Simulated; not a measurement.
# CdH: one candidate of a structure search, part 4 of 4

The task: take a trial cell of CdH to zero force and stress, then test the end with a random kick.

DFT PBE, scalar-relativistic, plane waves, PAW.

### Step 8. Final relaxation (after the kick)

Input file input.yaml:

```yaml
crystal:
  lattice:
    - [1.6018251394, -2.6429559143, 0.0]
    - [1.6018251394, 2.6429559143, 0.0]
    - [0.0, 0.0, 3.7226276081]
  atoms:
    - { symbol: Cd, position: [0.0, 0.0, 0.5] }
    - { symbol: H, position: [0.0, 0.0, 0.0] }
basis:
  ecutwfc: 420
kpoints:
  mp_grid: { grid: [20, 20, 16] }
hamiltonian:
  xc: pbe
scf:
  occupations: { method: gaussian, width: 0.1 }
output:
  forces: true
  stress: true
  eigenvalues: true
relax:
  adjacent_minimum: "off"
  f_tol: 0.01
  max_steps: 80
  cell: { stress_tol: 0.05 }
```

Command:

```
> dft run input.yaml --threads 1 --pin off --max-ram 2560MiB --backend cpu --events-out ev --progress --plain --runs-dir out
```

The program printed:

```text
Warning: RAYON_NUM_THREADS=1 ignored (pool sized by the plan → 1); use --threads N
Engine: dft, aarch64-unknown-linux-gnu
Pseudopotentials: kind: paw
Pseudopotential: Cd, paw, valence charge 20, recommended cutoff 420 eV (normal), Cd.paw
Pseudopotential: H, paw, valence charge 1, recommended cutoff 420 eV (normal), H.paw
Functional definition: PBE
  parameter kappa = 0.804
  parameter beta = 0.06672455060314922
  exchange = pbe_x(kappa = kappa, mu = beta*pi^2/3)
  correlation = pbe_c(beta = beta)
Crystal: 2 atoms, lattice volume = 31.520 Å³
Basis set: ecut = 420 eV, 617 PW (Γ), exchange–correlation on 48×48×50 points (8 copies of the dense FFT grid, shifted against one another)
Bands: 15, of which v1, the nominal top of the filled ones, is band 11 counted from 1 (10 counted from 0)
Symmetry: 8 space group operations
Space group: Cmmm (ITA 65), of the structure as read, at distance tolerance 3.2e-5 Å
k-points: 999 of 6400
Non-local potential: Cd, projectors of the file, l = 0: 3, l = 1: 2, l = 2: 2, l = 3: 1
Non-local potential: H, projectors of the file, l = 0: 2, l = 1: 1
PAW form: soft (Blöchl's): semilocal exchange-correlation on the pseudo side does not see the compensation charge
PAW one-centre angular grid: Cd, 590 points (default); XC on 64 Gauss nodes
PAW one-centre angular grid: H, 110 points (default); XC on 64 Gauss nodes
Initial density: superposition of atomic densities (neutral atoms: chi_scale 0, normalization atom), corrected by the library's trained network
Initial wavefunctions: pseudopotential atomic-orbital guess
Functional: x = pbe(κ = 0.804, μ = 0.2195149727645171), c = pbe(β = 0.06672455060314922)
SCF iter   1: F=—  HF=-8269.638771 eV  |F-HF|=—  |Δ(HF+E_count)|=         —  Δρ=3.98e-3  dr2=4.22e-3  ethr=1.77e-3  ⟨swp⟩=5.6  Hψ=74106  notcnv=0
preconditioner: auto → LDOS  [metal: Δε(μ)=0.008 eV  Ē_g=15.070 eV  σ=0.100 eV  W_gap=0.04  n_scr=8 (ndim 8)  ℏωp=23.8 eV  f_vac=0.075  D(μ)=0.63/eV (n_scr^D=2)  β→1.0]
SCF iter   2: F=—  HF=-8269.640835 eV  |F-HF|=—  |Δ(HF+E_count)|=   2.06e-3  Δρ=3.93e-3  dr2=3.45e-3  ethr=2.01e-5  ⟨swp⟩=2.1  Hψ=36119  notcnv=0  defer=335
SCF iter   3: F=—  HF=-8269.639753 eV  |F-HF|=—  |Δ(HF+E_count)|=   1.08e-3  Δρ=1.07e-3  dr2=2.94e-4  ethr=1.64e-5  ⟨swp⟩=2.3  Hψ=23747  notcnv=0  defer=335
SCF iter   4: F=—  HF=-8269.639748 eV  |F-HF|=—  |Δ(HF+E_count)|=   4.36e-6  Δρ=1.62e-4  dr2=8.31e-6  ethr=1.40e-6  ⟨swp⟩=2.1  Hψ=20846  notcnv=0  defer=335
SCF iter   5: F=—  HF=-8269.639741 eV  |F-HF|=—  |Δ(HF+E_count)|=   7.76e-6  Δρ=2.16e-5  dr2=1.48e-7  ethr=3.96e-8  ⟨swp⟩=2.5  Hψ=19450  notcnv=0  defer=335
SCF iter   6: F=-8269.639741 eV  HF=-8269.639741 eV  |F-HF|=2.54e-9  |Δ(HF+E_count)|=   6.92e-8  Δρ=3.08e-6  dr2=2.89e-9  ethr=4.76e-10  ⟨swp⟩=6.1  Hψ=61459  notcnv=0
SCF 1 converged in 6 iterations: F = -8269.639741 eV  dr2 = 2.89e-9
relax step   1: F+E_penalty+E_count = -8269.63974077 eV  Δ(F+E_penalty+E_count) = +0.000e0 eV  max|allowed force component| = 9.856e-32 eV/Å  Δτ_max = 0.0000 Å  P = +0.356 GPa  Ω = 31.520 Å³  (6 SCF iters, dr2 threshold 1.00e-7 eV, accepted)
Crystal: 2 atoms, lattice volume = 31.251 Å³
Basis set: ecut = 420 eV, 605 PW (Γ), exchange–correlation on 48×48×50 points (8 copies of the dense FFT grid, shifted against one another)
Initial density: handed on by an earlier stage of this run
Initial wavefunctions: those handed on with the density
iter 1 solved again at ethr=7.79e-7 eV; its pass at ethr=3.10e-3 eV (dr2=1.64e-4 eV) is discarded
SCF iter   1: F=—  HF=-8269.645141 eV  |F-HF|=—  |Δ(HF+E_count)|=         —  Δρ=9.82e-4  dr2=1.60e-4  ethr=7.79e-7  ⟨swp⟩=2.0  Hψ=106850  notcnv=0
preconditioner: auto → LDOS  [metal: Δε(μ)=0.004 eV  Ē_g=15.149 eV  σ=0.100 eV  W_gap=0.02  n_scr=8 (ndim 8)  ℏωp=23.9 eV  f_vac=0.054  D(μ)=0.61/eV (n_scr^D=2)  β→1.0]
SCF iter   2: F=—  HF=-8269.645132 eV  |F-HF|=—  |Δ(HF+E_count)|=   9.15e-6  Δρ=4.02e-4  dr2=3.41e-5  ethr=7.61e-7  ⟨swp⟩=2.0  Hψ=21483  notcnv=0
SCF iter   3: F=—  HF=-8269.645134 eV  |F-HF|=—  |Δ(HF+E_count)|=   2.20e-6  Δρ=3.65e-4  dr2=2.92e-5  ethr=1.63e-7  ⟨swp⟩=2.0  Hψ=25498  notcnv=0
SCF iter   4: F=-8269.645124 eV  HF=-8269.645124 eV  |F-HF|=1.58e-8  |Δ(HF+E_count)|=   1.05e-5  Δρ=2.94e-5  dr2=1.53e-7  ethr=9.52e-10  ⟨swp⟩=3.7  Hψ=83158  notcnv=0
SCF 2 converged in 4 iterations: F = -8269.645124 eV  dr2 = 1.53e-7
relax step   2: F+E_penalty+E_count = -8269.64512393 eV  Δ(F+E_penalty+E_count) = -5.383e-3 eV  max|allowed force component| = 1.972e-31 eV/Å  Δτ_max = 0.0000 Å  P = +0.078 GPa  Ω = 31.251 Å³  energy of the carried Pulay correction = +1.344e-4 eV  (4 SCF iters, dr2 threshold 2.00e-7 eV, accepted)
Crystal: 2 atoms, lattice volume = 31.276 Å³
iter 1 solved again at ethr=1.53e-7 eV; its pass at ethr=3.10e-3 eV (dr2=3.22e-5 eV) is discarded
SCF iter   1: F=—  HF=-8269.646145 eV  |F-HF|=—  |Δ(HF+E_count)|=         —  Δρ=3.79e-4  dr2=2.87e-5  ethr=1.53e-7  ⟨swp⟩=2.8  Hψ=108137  notcnv=0
preconditioner: auto → LDOS  [metal: Δε(μ)=0.008 eV  Ē_g=15.153 eV  σ=0.100 eV  W_gap=0.04  n_scr=8 (ndim 8)  ℏωp=23.9 eV  f_vac=0.053  D(μ)=0.60/eV (n_scr^D=2)  β→1.0]
SCF iter   2: F=—  HF=-8269.646134 eV  |F-HF|=—  |Δ(HF+E_count)|=   1.11e-5  Δρ=1.36e-4  dr2=3.92e-6  ethr=1.37e-7  ⟨swp⟩=2.3  Hψ=22023  notcnv=0
SCF iter   3: F=—  HF=-8269.646135 eV  |F-HF|=—  |Δ(HF+E_count)|=   1.02e-6  Δρ=1.39e-4  dr2=4.22e-6  ethr=1.86e-8  ⟨swp⟩=2.0  Hψ=25502  notcnv=0
SCF iter   4: F=-8269.646133 eV  HF=-8269.646133 eV  |F-HF|=1.81e-8  |Δ(HF+E_count)|=   1.47e-6  Δρ=1.27e-5  dr2=2.88e-8  ethr=9.52e-10  ⟨swp⟩=3.2  Hψ=78129  notcnv=0
SCF 3 converged in 4 iterations: F = -8269.646133 eV  dr2 = 2.88e-8
relax step   3: F+E_penalty+E_count = -8269.64613315 eV  Δ(F+E_penalty+E_count) = -1.009e-3 eV  max|allowed force component| = 1.194e-32 eV/Å  Δτ_max = 0.0000 Å  P = -0.080 GPa  Ω = 31.276 Å³  energy of the carried Pulay correction = +1.123e-4 eV  (4 SCF iters, dr2 threshold 2.00e-7 eV, accepted)
Crystal: 2 atoms, lattice volume = 31.256 Å³
Basis set: ecut = 420 eV, 601 PW (Γ), exchange–correlation on 48×48×50 points (8 copies of the dense FFT grid, shifted against one another)
iter 1 solved again at ethr=6.74e-8 eV; its pass at ethr=3.10e-3 eV (dr2=1.41e-5 eV) is discarded
SCF iter   1: F=—  HF=-8269.646512 eV  |F-HF|=—  |Δ(HF+E_count)|=         —  Δρ=2.76e-4  dr2=1.52e-5  ethr=6.74e-8  ⟨swp⟩=2.6  Hψ=109762  notcnv=0
preconditioner: auto → LDOS  [metal: Δε(μ)=0.002 eV  Ē_g=15.152 eV  σ=0.100 eV  W_gap=0.01  n_scr=8 (ndim 8)  ℏωp=23.9 eV  f_vac=0.052  D(μ)=0.59/eV (n_scr^D=2)  β→1.0]
SCF iter   2: F=—  HF=-8269.646502 eV  |F-HF|=—  |Δ(HF+E_count)|=   1.05e-5  Δρ=1.12e-4  dr2=2.67e-6  ethr=6.74e-8  ⟨swp⟩=2.0  Hψ=21329  notcnv=0
SCF iter   3: F=—  HF=-8269.646502 eV  |F-HF|=—  |Δ(HF+E_count)|=   3.55e-7  Δρ=1.03e-4  dr2=2.35e-6  ethr=1.27e-8  ⟨swp⟩=2.0  Hψ=25496  notcnv=0
SCF iter   4: F=-8269.646501 eV  HF=-8269.646501 eV  |F-HF|=1.24e-8  |Δ(HF+E_count)|=   8.17e-7  Δρ=8.15e-6  dr2=9.99e-9  ethr=9.52e-10  ⟨swp⟩=2.5  Hψ=66034  notcnv=0
SCF 4 converged in 4 iterations: F = -8269.646501 eV  dr2 = 9.99e-9
relax step   4: F+E_penalty+E_count = -8269.64650143 eV  Δ(F+E_penalty+E_count) = -3.683e-4 eV  max|allowed force component| = 1.972e-31 eV/Å  Δτ_max = 0.0000 Å  P = -0.004 GPa  Ω = 31.256 Å³  energy of the carried Pulay correction = +1.293e-4 eV  (4 SCF iters, dr2 threshold 2.00e-7 eV, accepted)
Crystal: 2 atoms, lattice volume = 31.265 Å³
iter 1 solved again at ethr=4.46e-9 eV; its pass at ethr=3.10e-3 eV (dr2=9.36e-7 eV) is discarded
SCF iter   1: F=—  HF=-8269.646513 eV  |F-HF|=—  |Δ(HF+E_count)|=         —  Δρ=3.36e-5  dr2=2.04e-7  ethr=4.46e-9  ⟨swp⟩=2.1  Hψ=94662  notcnv=0
preconditioner: auto → LDOS  [metal: Δε(μ)=0.002 eV  Ē_g=15.149 eV  σ=0.100 eV  W_gap=0.01  n_scr=8 (ndim 8)  ℏωp=23.9 eV  f_vac=0.052  D(μ)=0.59/eV (n_scr^D=2)  β→1.0]
SCF iter   2: F=—  HF=-8269.646501 eV  |F-HF|=—  |Δ(HF+E_count)|=   1.20e-5  Δρ=2.05e-5  dr2=8.88e-8  ethr=9.72e-10  ⟨swp⟩=2.1  Hψ=22915  notcnv=0
SCF iter   3: F=—  HF=-8269.646501 eV  |F-HF|=—  |Δ(HF+E_count)|=   1.86e-8  Δρ=1.07e-5  dr2=2.50e-8  ethr=4.23e-10  ⟨swp⟩=2.0  Hψ=24988  notcnv=0
SCF iter   4: F=-8269.646501 eV  HF=-8269.646501 eV  |F-HF|=3.22e-9  |Δ(HF+E_count)|=   6.76e-9  Δρ=4.18e-6  dr2=3.82e-9  ethr=4.41e-11  ⟨swp⟩=3.8  Hψ=42651  notcnv=0
SCF 5 converged in 4 iterations: F = -8269.646501 eV  dr2 = 3.82e-9
relax step   5: F+E_penalty+E_count = -8269.64650092 eV  Δ(F+E_penalty+E_count) = +5.154e-7 eV  max|allowed force component| = 2.034e-31 eV/Å  Δτ_max = 0.0000 Å  P = -0.000 GPa  Ω = 31.265 Å³  energy of the carried Pulay correction = +1.247e-4 eV  (4 SCF iters, dr2 threshold 9.26e-9 eV, accepted)
Basis set: ecut = 420 eV, 601 PW (Γ), exchange–correlation on 48×48×54 points (8 copies of the dense FFT grid, shifted against one another)
Initial wavefunctions: pseudopotential atomic-orbital guess (no wavefunctions were taken with the density)
iter 1 solved again at ethr=8.49e-9 eV; its pass at ethr=3.10e-3 eV (dr2=1.78e-6 eV) is discarded
SCF iter   1: F=—  HF=-8269.646401 eV  |F-HF|=—  |Δ(HF+E_count)|=         —  Δρ=1.13e-4  dr2=3.21e-7  ethr=8.49e-9  ⟨swp⟩=3.6  Hψ=116009  notcnv=0
preconditioner: auto → LDOS  [metal: Δε(μ)=0.002 eV  Ē_g=15.149 eV  σ=0.100 eV  W_gap=0.01  n_scr=8 (ndim 8)  ℏωp=23.9 eV  f_vac=0.049  D(μ)=0.59/eV (n_scr^D=2)  β→1.0]
SCF iter   2: F=—  HF=-8269.646429 eV  |F-HF|=—  |Δ(HF+E_count)|=   2.87e-5  Δρ=1.59e-5  dr2=4.81e-8  ethr=1.53e-9  ⟨swp⟩=2.0  Hψ=24211  notcnv=0
SCF iter   3: F=—  HF=-8269.646429 eV  |F-HF|=—  |Δ(HF+E_count)|=   6.37e-9  Δρ=1.27e-5  dr2=3.53e-8  ethr=2.29e-10  ⟨swp⟩=2.0  Hψ=25488  notcnv=0
SCF iter   4: F=—  HF=-8269.646429 eV  |F-HF|=—  |Δ(HF+E_count)|=   6.97e-9  Δρ=5.03e-6  dr2=5.56e-9  ethr=1.68e-10  ⟨swp⟩=2.5  Hψ=21588  notcnv=0
SCF iter   5: F=—  HF=-8269.646429 eV  |F-HF|=—  |Δ(HF+E_count)|=   1.92e-9  Δρ=1.17e-6  dr2=2.91e-10  ethr=2.65e-11  ⟨swp⟩=2.0  Hψ=19783  notcnv=0
SCF iter   6: F=-8269.646429 eV  HF=-8269.646429 eV  |F-HF|=7.28e-12  |Δ(HF+E_count)|=  1.13e-10  Δρ=1.35e-7  dr2=3.97e-12  ethr=1.00e-12  ⟨swp⟩=3.9  Hψ=61532  notcnv=0
SCF 6 converged in 6 iterations: F = -8269.646429 eV  dr2 = 3.97e-12
relax step   6: F+E_penalty+E_count = -8269.64642925 eV  Δ(F+E_penalty+E_count) = +7.167e-5 eV  max|allowed force component| = 4.929e-32 eV/Å  Δτ_max = 0.0000 Å  P = -0.004 GPa  Ω = 31.265 Å³  stress off target by 1.54e-2 GPa  SCF on the basis re-selected at this cell (its energy is not comparable with the rows above)  (6 SCF iters)
basis re-selected at this cell: Δ(F+E_penalty+E_count) = +7.167e-5 eV, ΔP = -0.003 GPa vs the last step (what re-selecting the basis moved, of the pressure what is left beyond the Pulay correction that the steps carried, after the strain that the cell walked since its last selection, with what the two solves' SCF thresholds leave and, on support functions, any second-order correction that the steps lacked; it is no measure of the basis error at this ecutwfc). The dense FFT grid was sized anew with the basis: this SCF ran on 24×24×27 points, the steps before it on 24×24×25, so part of this shift can come from that change (see relax.cell in the input reference). This SCF's stress stands 1.54e-2 GPa from its target on what of the cell is left free (relax.cell.stress_tol is 5.00e-2 GPa) and its largest allowed force component is 4.93e-32 eV/Å (relax.f_tol is 1.00e-2 eV/Å): within both
SCF converged after 6 iterations
Free energy (F): -8269.646429 eV
Harris-Foulkes:  -8269.646429 eV  (|F-HF|=7.28e-12)
Internal energy: -8269.643486 eV  (E = F + TS)
E sigma→0 (E₀):  -8269.644957 eV
Entropy (-TS):   -0.002944 eV (-1.472 meV/atom)
Fermi energy:    9.218934 eV
--- Per-component energies (eV) ---
  E_band       = -494.600419
  E_kinetic    = 517.088729
  E_local      = -3610.485939  (includes V_loc(G=0)·N_el)
  E_nonlocal   = 33.096030
  E_hartree    = 1668.391131
  E_xc         = -185.590997
  E_vxc        = -233.091491  (∫ρ·V_xc dr)
  E_paw        = -4081.980352  (= ΣΔE_a)
  E_vpaw       = -537.988767  (= ΣTr[D̂ρ^β])
  E_aug_tail   = -0.001093  (compensation charges beyond the density's cutoff)
  E_ewald      = -2610.160994
  E_smearing   = -0.002944  (= −TS)
  E_closure    = 0.000000  (closes the sum)
  Σ components = -8269.646429   (vs F -8269.646429, Δ=0.00e0)
--- Forces (eV/Å), atoms counted from 1 ---
  atom   1  Cd    -0.00000000     0.00000000     0.00000000
  atom   2  H      0.00000000     0.00000000     0.00000000
  max |Σ_I F_I| component: 9.86e-32 eV/Å
--- Stress (GPa, compression-positive) ---
       -0.015397      -0.000000       0.000000
       -0.000000       0.002745      -0.000000
        0.000000      -0.000000       0.001617
  P = ⅓ Tr σ = -0.0037 GPa (-0.037 kbar)
--- Band table (eV; the first three rows and the last of 999) ---
  k-point 0: bands = ["-93.6432", "-54.6869", "-54.6868", "-54.6594", "-0.6681", "0.3046", "0.3068", "0.8591", "0.8595", "1.0529", "12.6591", "12.8846", "22.1603", "22.5333", "22.5426"]
  k-point 1: bands = ["-93.6432", "-54.6869", "-54.6868", "-54.6595", "-0.6401", "0.3049", "0.3072", "0.8570", "0.8573", "1.0814", "11.4588", "14.0763", "22.1767", "22.5929", "22.6022"]
  k-point 2: bands = ["-93.6432", "-54.6869", "-54.6868", "-54.6597", "-0.5615", "0.3058", "0.3081", "0.8509", "0.8512", "1.1717", "10.1781", "15.3092", "22.2611", "22.7709", "22.7803"]
  k-point 998: bands = ["-93.6410", "-54.7179", "-54.6950", "-54.6583", "-0.1859", "0.1629", "0.6769", "0.7897", "1.1069", "5.8117", "9.4909", "10.2045", "14.4174", "19.5426", "20.0238"]
--- Relaxed structure (5 steps of the walk, 5 accepted, 1 SCFs on fresh bases) ---
  F+E_penalty+E_count = -8269.64642925 eV   max|allowed force component| = 4.929e-32 eV/Å   (the final SCF, on the basis selected at the relaxed cell)
  cell:  # Å, volume = 31.2650 Å³
    - [1.5483156555549242, -2.6803707009137057, 1.91498280942038e-18]
    - [1.5483156555549242, 2.6803707009137057, 1.9149828094203978e-18]
    - [4.450403293118174e-18, 1.2256194227485159e-32, 3.766811841901317]
  atoms:
    - { symbol: Cd, position: [-9.62964972193618e-35, 0.0, 0.5000000000000001] }
    - { symbol: H, position: [2.0885696505039715e-36, 2.3732192659045823e-36, 0.0] }
```

Wall time 3.5 min (1 thread of Arm Neoverse V1, shared host); peak memory 0.69 GiB.

The steps of the relaxation:

```csv
step,E - E(step 1) (eV/cell),largest force component (eV/Å),pressure (GPa),volume (Å³)
1,0.0000,0.0000,0.36,31.52
2,-0.0054,0.0000,0.08,31.25
3,-0.0064,0.0000,-0.08,31.28
4,-0.0068,0.0000,0.00,31.26
5,-0.0068,0.0000,0.00,31.27
6,-0.0067,0.0000,0.00,31.27
```

Step 1 is the start. Step 6 repeats the geometry before it on a plane-wave basis chosen anew for that cell, so its energy need not be comparable with the rows above.

Lengths and angles in the start's conventional setting:

|  | before | after | change |
| --- | --- | --- | --- |
| a (Å) | 3.204 | 3.097 | -3.3 % |
| b (Å) | 5.286 | 5.361 | +1.4 % |
| c (Å) | 3.723 | 3.767 | +1.2 % |
| volume (Å³/atom) | 15.76 | 15.63 | -0.8 % |
| shortest distance (Å) | 1.861 | 1.883 | +1.2 % |
| space group (0.01 Å) | Cmmm | P6/mmm | changed |

The run keeps the 8 symmetry operations of the start, so it could not have lowered the symmetry.

### Step 9. Outcome

This closing draws on all 4 parts. Changes of volume or cell count from the first structure of part 1.

| quantity | value |
| --- | --- |
| symmetry at the first end (tolerance 0.05 Å) | space group P6/mmm (No. 191) |
| conventional cell | a = 3.095 Å, b = 3.095 Å, c = 3.767 Å, α = 90.00°, β = 90.00°, γ = 120.00° |
| volume | 15.63 Å³/atom |
| energy over the elements (uncorrected; H, N, O, F and Cl as molecules) | +0.34 eV/atom |
| gap on the mesh | none (metal) |

In words: The symmetry goes from space group Cmmm (No. 65) to space group P6/mmm (No. 191), and the volume per atom shrinks by 0.7 % from the first guess. The formation energy is positive, so the separate elements lie lower. The kicked cell came back to the same energy, so the end is stable against the distortions that fit this cell and this draw; modes that don't fit the cell aren't tested.
